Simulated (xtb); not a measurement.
# GFN2-xTB run of C2H9FPSi+ (SMILES C[C@@H](F)[SiH2][P@@H3+])

Aim: the vertical ionisation energy of C2H9FPSi+ at GFN2-xTB, from 2 runs. 

The calculation is run with xtb 6.7.1.

5 further runs of the same task are left out: 5 set aside as unsound or not needed.

**1. The structure to begin with**

The species is C2H9FPSi+ (14 atoms), meant as a singlet with charge +1. As SMILES, `C[C@@H](F)[SiH2][P@@H3+]`. The coordinates come from a GFN2-xTB relaxation. This is one conformer, not always the lowest.

Bond lengths: C1–C2 1.518 Å, C2–F3 1.414 Å, C2–Si4 1.945 Å, Si4–P5 2.334 Å, C1–H6 1.086 Å, C1–H7 1.088 Å, C1–H8 1.088 Å, C2–H9 1.095 Å, Si4–H10 1.461 Å, Si4–H11 1.461 Å, P5–H12 1.372 Å, P5–H13 1.372 Å, P5–H14 1.380 Å. Some angles: C1–C2–F3 109.0°, C1–C2–Si4 115.2°, F3–C2–Si4 103.1°, C2–Si4–P5 91.6°, C1–C2–H9 110.4°, F3–C2–H9 104.7°, Si4–C2–H9 113.4°, C2–C1–H6 109.6°, C2–C1–H7 109.9°, C2–C1–H8 111.3°.

**2. Energy and forces at GFN2-xTB**

Input file in.coord:

```
$coord angs
     0.0187100     1.5855200     1.3425700  C
    -0.6384800     0.8549200     0.1853100  C
     0.1392500     1.0442100    -0.9798200  F
    -0.7081300    -1.0814600     0.3586900  Si
     0.7575300    -1.3615700    -1.4365900  P
    -0.5976100     1.4897200     2.2317000  H
     0.1206800     2.6421100     1.1043100  H
     1.0085200     1.1852100     1.5508200  H
    -1.6077200     1.3063100    -0.0505000  H
     0.0089400    -1.6127900     1.5156000  H
    -1.9475900    -1.7233900    -0.0715500  H
     0.3237200    -0.9310100    -2.6647400  H
     1.9803500    -0.7450000    -1.3490400  H
     1.1418200    -2.6527700    -1.7367400  H
$end
```

On the command line:

```sh
xtb in.coord --gfn 2 -c 1 --grad | tee xtb.out
```

Log:

```text
* xtb version 6.7.1
[...]
          :  # basis functions                  41          :
[...]
          :  # electrons                        32          :
[...]
          :  Hamiltonian                  GFN2-xTB          :
[...]
          :  net charge                          1          :
          :  unpaired electrons                  0          :
[...]
   *** convergence criteria satisfied after 12 iterations ***
[...]
         ::                     SUMMARY                     ::
         :::::::::::::::::::::::::::::::::::::::::::::::::::::
         :: total energy             -17.415139151241 Eh    ::
         :: gradient norm              0.000330897197 Eh/a0 ::
         :: HOMO-LUMO gap              4.222135103406 eV    ::
         ::.................................................::
         :: SCC energy               -17.566678135227 Eh    ::
         :: -> isotropic ES            0.119552588375 Eh    ::
         :: -> anisotropic ES         -0.007595769999 Eh    ::
         :: -> anisotropic XC          0.002499683775 Eh    ::
         :: -> dispersion             -0.007726003173 Eh    ::
         :: repulsion energy           0.151538983986 Eh    ::
         :: add. restraining           0.000000000000 Eh    ::
         :: total charge               1.000000000000 e     ::
         :::::::::::::::::::::::::::::::::::::::::::::::::::::
[...]
        16        2.0000           -0.5783509             -15.7377 (HOMO)
        17                         -0.4231903             -11.5156 (LUMO)
[...]
     #   Z          covCN         q      C6AA      α(0)
     1   6 C        3.758    -0.133    23.099     6.852
     2   6 C        3.550     0.038    20.900     6.683
     3   9 F        0.928    -0.227    11.508     4.008
     4  14 Si       3.643     0.519    97.113    18.898
     5  15 P        3.979     0.086   156.443    22.468
     6   1 H        0.925     0.072     2.065     2.247
     7   1 H        0.925     0.096     1.823     2.112
     8   1 H        0.925     0.071     2.073     2.252
     9   1 H        0.924     0.087     1.904     2.158
    10   1 H        0.919     0.024     2.678     2.559
    11   1 H        0.919     0.022     2.704     2.572
    12   1 H        0.978     0.122     1.596     1.974
    13   1 H        0.978     0.122     1.596     1.974
    14   1 H        0.977     0.100     1.779     2.084
[...]
     #   Z sym  total        # sym  WBO       # sym  WBO       # sym  WBO
 ---------------------------------------------------------------------------
     1   6 C    3.979 --     2 C    1.019     8 H    0.981     6 H    0.977
                             7 H    0.971
     2   6 C    3.857 --     1 C    1.019     9 H    0.962     3 F    0.895
                             4 Si   0.861
     3   9 F    1.117 --     2 C    0.895     5 P    0.171
     4  14 Si   3.431 --    10 H    0.863    11 H    0.862     2 C    0.861
                             5 P    0.694
     5  15 P    3.769 --    14 H    0.924    12 H    0.922    13 H    0.922
                             4 Si   0.694     3 F    0.171
     6   1 H    0.995 --     1 C    0.977
     7   1 H    0.991 --     1 C    0.971
     8   1 H    0.995 --     1 C    0.981
     9   1 H    0.992 --     2 C    0.962
[...]
molecular dipole:
                 x           y           z       tot (Debye)
 q only:       -0.206      -2.042      -0.268
   full:       -0.161      -1.996      -0.438       5.211
molecular quadrupole (traceless):
[...]
          | TOTAL ENERGY              -17.415139151241 Eh   |
          | GRADIENT NORM               0.000330897197 Eh/α |
          | HOMO-LUMO GAP               4.222135103406 eV   |
           -------------------------------------------------
[...]
```

Standard error:

```text
normal termination of xtb
```

Run time: 0.038 s. Hardware: 1 thread of Intel Xeon 6975P-C (Granite Rapids), shared host.

**3. Doublet [C2H9FPSi]2+ at the same level**

Input file coord:

```
$coord
      0.035356775792      2.996198565117      2.537089603139  c
     -1.206552336051      1.615564658465      0.350185148154  c
      0.263144362854      1.973270916595     -1.851591451431  f
     -1.338171760631     -2.043663214738      0.677825863642  si
      1.431524231188     -2.572994399507     -2.714761653376  p
     -1.129319229338      2.815162802378      4.217301792327  h
      0.228052148720      4.992864291135      2.086843456685  h
      1.905826591208      2.239722300168      2.930625068592  h
     -3.038150485083      2.468568133860     -0.095431169294  h
      0.016894151554     -3.047731396535      2.864068914483  h
     -3.680411703060     -3.256735105919     -0.135209904217  h
      0.611742141064     -1.759353919288     -5.035628793335  h
      3.742319130903     -1.407845962846     -2.549316131165  h
      2.157727083620     -5.013008771624     -3.281962949683  h
$end
```

On the command line:

```sh
xtb coord --chrg 2 -u 1 --grad --gfn 2 --json -P 1 > xtb.out
```

Log:

```text
* xtb version 6.7.1
[...]
          :  # basis functions                  41          :
[...]
          :  # electrons                        31          :
[...]
          :  Hamiltonian                  GFN2-xTB          :
[...]
          :  net charge                          2          :
          :  unpaired electrons                  1          :
[...]
   *** convergence criteria satisfied after 16 iterations ***
[...]
         ::                     SUMMARY                     ::
         :::::::::::::::::::::::::::::::::::::::::::::::::::::
         :: total energy             -16.733154410865 Eh    ::
         :: gradient norm              0.093050401217 Eh/a0 ::
         :: HOMO-LUMO gap              4.684760638360 eV    ::
         ::.................................................::
         :: SCC energy               -16.884693394847 Eh    ::
         :: -> isotropic ES            0.375442337669 Eh    ::
         :: -> anisotropic ES         -0.021750745756 Eh    ::
         :: -> anisotropic XC          0.003225845069 Eh    ::
         :: -> dispersion             -0.006703741064 Eh    ::
         :: repulsion energy           0.151538983982 Eh    ::
         :: add. restraining           0.000000000000 Eh    ::
         :: total charge               2.000000000000 e     ::
         :::::::::::::::::::::::::::::::::::::::::::::::::::::
[...]
        16        1.0114           -0.7841492             -21.3378 (HOMO)
        17                         -0.6119874             -16.6530 (LUMO)
[...]
     #   Z          covCN         q      C6AA      α(0)
     1   6 c        3.758    -0.144    23.324     6.885
     2   6 c        3.550     0.069    20.373     6.598
     3   9 f        0.928    -0.146    10.689     3.863
     4  14 si       3.643     0.580    95.647    18.755
     5  15 p        3.979     0.224   150.644    22.048
     6   1 h        0.925     0.151     1.386     1.841
     7   1 h        0.925     0.251     0.873     1.461
     8   1 h        0.925     0.180     1.207     1.718
     9   1 h        0.924     0.190     1.149     1.676
    10   1 h        0.919     0.092     1.858     2.132
    11   1 h        0.919     0.101     1.780     2.087
    12   1 h        0.978     0.155     1.354     1.819
    13   1 h        0.978     0.149     1.396     1.846
    14   1 h        0.977     0.148     1.402     1.850
[...]
     #   Z sym  total        # sym  WBO       # sym  WBO       # sym  WBO
 ---------------------------------------------------------------------------
     1   6 c    3.927 --     2 c    1.146     6 h    0.957     8 h    0.892
                             7 h    0.782
     2   6 c    3.789 --     1 c    1.146     3 f    0.972     9 h    0.899
                             4 si   0.597
     3   9 f    1.235 --     2 c    0.972     5 p    0.145
     4  14 si   3.252 --    10 h    0.849    11 h    0.842     5 p    0.727
                             2 c    0.597
     5  15 p    3.763 --    14 h    0.900    13 h    0.899    12 h    0.898
                             4 si   0.727     3 f    0.145
     6   1 h    0.977 --     1 c    0.957
     7   1 h    0.921 --     1 c    0.782
     8   1 h    0.964 --     1 c    0.892
     9   1 h    0.961 --     2 c    0.899
[...]
molecular dipole:
                 x           y           z       tot (Debye)
 q only:       -0.328      -1.652      -0.011
   full:       -0.372      -1.520      -0.157       3.999
molecular quadrupole (traceless):
[...]
          | TOTAL ENERGY              -16.733154410865 Eh   |
          | GRADIENT NORM               0.093050401217 Eh/α |
          | HOMO-LUMO GAP               4.684760638360 eV   |
           -------------------------------------------------
[...]
```

Standard error:

```text
normal termination of xtb
```

Run time: 0.029 s. Hardware: 1 thread of Intel Xeon 6975P-C (Granite Rapids), shared host.

**4. What came out**

Level: GFN2-xTB.

| quantity | value |
| --- | --- |
| singlet C2H9FPSi+: total energy | -17.41514 Eh |
| singlet C2H9FPSi+: HOMO energy | -15.74 eV |
| singlet C2H9FPSi+: LUMO energy | -11.52 eV |
| singlet C2H9FPSi+: HOMO–LUMO gap | 4.22 eV |
| singlet C2H9FPSi+: dispersion energy | -20.28 kJ/mol |
| singlet C2H9FPSi+: largest force on an atom | 0.008 eV/Å |
| singlet C2H9FPSi+: mean polarisability (D4 model) | 78.8 bohr³ |
| doublet [C2H9FPSi]2+: total energy | -16.73315 Eh |
| doublet [C2H9FPSi]2+: HOMO energy (partly filled) | -21.34 eV |
| doublet [C2H9FPSi]2+: LUMO energy | -16.65 eV |
| doublet [C2H9FPSi]2+: dispersion energy | -17.60 kJ/mol |
| doublet [C2H9FPSi]2+: largest force on an atom | 3.304 eV/Å |
| doublet [C2H9FPSi]2+: mean polarisability (D4 model) | 74.6 bohr³ |
| vertical ionisation energy (to the doublet dication) | 18.558 eV |

**Reading.** Removing an electron at fixed nuclei costs 18.56 eV (1791 kJ/mol). No empirical shift is applied, and without it xTB methods put this difference several eV too high. Mulliken charges (singlet C2H9FPSi+) run from -0.23 on F3 to +0.52 on Si4.
